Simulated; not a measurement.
# TiCd: one candidate structure, part 2 of 2

Aim: relax TiCd from this start, CuAu (L1_0) type (P4/mmm, No. 123), and see where it ends.

DFT PBE, scalar-relativistic, plane waves, PAW. Earlier steps stand in the parts before.

## 4. Changed: mp_grid.grid [22, 22, 18], hubbard.sites [{species: Ti, l: d, u_eff: 4.0}], hubbard.double_counting amf

Input file input.yaml:

```yaml
crystal:
  lattice:
    - [2.9571321776, 0.0, 0.0]
    - [0.0, 2.9571321776, 0.0]
    - [0.0, 0.0, 4.2872715657]
  atoms:
    - { symbol: Ti, position: [0.5, 0.5, 0.5] }
    - { symbol: Cd, position: [0.0, 0.0, 0.0] }
basis:
  ecutwfc: 420
kpoints:
  mp_grid: { grid: [22, 22, 18] }
hamiltonian:
  xc: pbe
  hubbard: { sites: [{ species: Ti, l: d, u_eff: 4.0 }], double_counting: amf }
scf:
  occupations: { method: gaussian, width: 0.1 }
output:
  forces: true
  eigenvalues: true
  stress: true
```

Command:

```bash
> dft run input.yaml --threads 1 --pin off --max-ram 2560MiB --backend cpu --events-out ev --progress --plain --runs-dir out
```

Output, cut to the lines that bear on the results:

```text
Warning: RAYON_NUM_THREADS=1 ignored (pool sized by the plan → 1); use --threads N
Ti: projections on atomic orbitals take those of the free atom [Ne] 3s2 3p6 3d2 4s2, of charge +0.00 (hamiltonian.pseudopotentials.projection_atoms); the dataset's partial waves leave at most 4.1e-7 of an orbital's norm unspanned inside its sphere
Cd: projections on atomic orbitals take those of the free atom [Ar 3d10] 4s2 4p6 4d10 5s2, of charge +0.00 (hamiltonian.pseudopotentials.projection_atoms); the dataset's partial waves leave at most 1.3e-5 of an orbital's norm unspanned inside its sphere
[...]
Pseudopotentials: kind: paw
Pseudopotential: Ti, paw, valence charge 12, recommended cutoff 420 eV (normal), Ti.paw
Pseudopotential: Cd, paw, valence charge 20, recommended cutoff 420 eV (normal), Cd.paw
Functional definition: PBE
[...]
Crystal: 2 atoms, lattice volume = 37.491 Å³
[...]
SCF converged after 10 iterations
Free energy (F): -10754.295390 eV
[...]
E sigma→0 (E₀):  -10754.291537 eV
Entropy (-TS):   -0.007706 eV (-3.853 meV/atom)
Fermi energy:    14.400408 eV
[...]
DFT+U double counting: amf (around mean field; hamiltonian.hubbard.double_counting)
--- Forces (eV/Å), atoms counted from 1 ---
  atom   1  Ti     0.00000000    -0.00000000     0.00000000
  atom   2  Cd     0.00000000     0.00000000     0.00000000
[...]
--- Stress (GPa, compression-positive) ---
        1.827583       0.000000       0.000000
        0.000000       1.827583       0.000000
        0.000000       0.000000       3.599126
  P = ⅓ Tr σ = 2.4181 GPa (24.181 kbar)
--- Band table (eV; the first three rows and the last of 780) ---
  k-point 0: bands = ["-88.1172", "-49.1555", "-49.1555", "-49.1103", "-42.2430", "-18.9440", "-18.1239", "-18.1239", "5.0901", "5.4203", "6.2553", "6.2553", "6.4806", "6.6778", "13.1477", "14.5486", "15.0733", "16.4796", "16.4796", "18.0171"]
[...]
Occupation matrices written to <dir>
```

Wall time 37 s (1 thread of Intel Xeon Platinum 8488C (Sapphire Rapids), shared host); peak memory 1 GiB.

```
    run     ending                                          energy change  pressure (GPa)  gap (eV)  force (eV/Å)  cycles  time
 step 3  converged                                                      0             0.0      0.00          0.00       -  81 s
variant  converged  -120.8 meV/atom (U changed: no physical gain or loss)             2.4      0.00          0.00      10  37 s
```

Changing the k-point mesh and Hubbard U moves the energy by -120.8 meV/atom, and the pressure goes from 0.0 to 2.4 GPa. The U term adds an energy of its own, so the shift says nothing about which run is better.

## 5. Results

What follows sums up all 2 parts. Changes of volume or cell count from the first structure of part 1.

Formation energies count from the elements, computed with the same settings in runs not shown here.

```
                          quantity                                                                      value
                              cell  a = 2.957 Å, b = 2.957 Å, c = 4.287 Å, α = 90.00°, β = 90.00°, γ = 90.00°
                       space group                                                           P4/mmm (No. 123)
                            volume                                                              18.75 Å³/atom
                   gap on the mesh                                                               none (metal)
formation energy from the elements                                                             +0.037 eV/atom
```

**Reading.** The space group stayed P4/mmm, and from the first guess the volume went from 19.33 to 18.75 Å³/atom. The formation energy of +0.04 eV/atom is positive, so the elements lie lower than this structure; another structure of the compound can lie lower.
